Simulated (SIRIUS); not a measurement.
**WC4: single point with PBE**

Crystal: WC4.

```
W C
1.0
    -1.68356    2.78368    3.21599
     1.68356   -2.78368    3.21599
     1.68356    2.78368   -3.21599
W C
1 4
Cartesian
  0.0000 0.0000 0.0000
  1.6836 1.7075 -1.0027
  0.0000 1.0762 4.2187
  1.6836 1.7075 1.0027
  0.0000 1.0762 2.2132
```

The cell was built by a generator and needn't be a form met in nature.

```yaml
Program: SIRIUS 7.10.0
Task: single point
Functional: PBE
Potentials_or_basis: PseudoDojo 0.4.1 PBE standard (scalar relativistic)
Cutoff: 1127 eV
Density_cutoff: 4507 eV
k_mesh: 9 × 9 × 9
Occupations: fermi-dirac, width 0.05 eV
Spin: no spin polarisation
Libxc_names: "[\"XC_GGA_X_PBE\", \"XC_GGA_C_PBE\"]"
Energy_tol: 1e-08 Ha
Density_tol: 1e-06
Mixer: anderson
Mixing_beta: 0.7
Max_scf: 100
Radial_cutoff_for_the_potentials'_integrals: 6.5 bohr
```

| Property | Result |
| --- | --- |
| Pressure | -43.1 GPa |
| Largest force | 1.191 eV/Å |
| Band gap on the k mesh | none (metal or under the smearing width) |

Forces in eV/Å, atoms in the order of the input:
```
W    0.000  0.000  0.000
C    0.000 -1.094  0.470
C    0.000  1.094 -0.470
C    0.000 -1.094 -0.470
C    0.000  1.094  0.470
```

Stress tensor (GPa, compression positive):
```
-42.10   0.00   0.00
  0.00 -37.51   0.00
  0.00   0.00 -49.78
```

Run time: 9.9 min on 1 thread of Arm Neoverse V1 (shared host), peak memory 1.7 GiB.

Caveat: the pressure on the cell as given is tens of GPa; forces of over 1 eV/Å show positions far from the minimum, so gaps and moduli don't describe the material at rest. The run has no spin-orbit coupling, so splittings on W are missing.
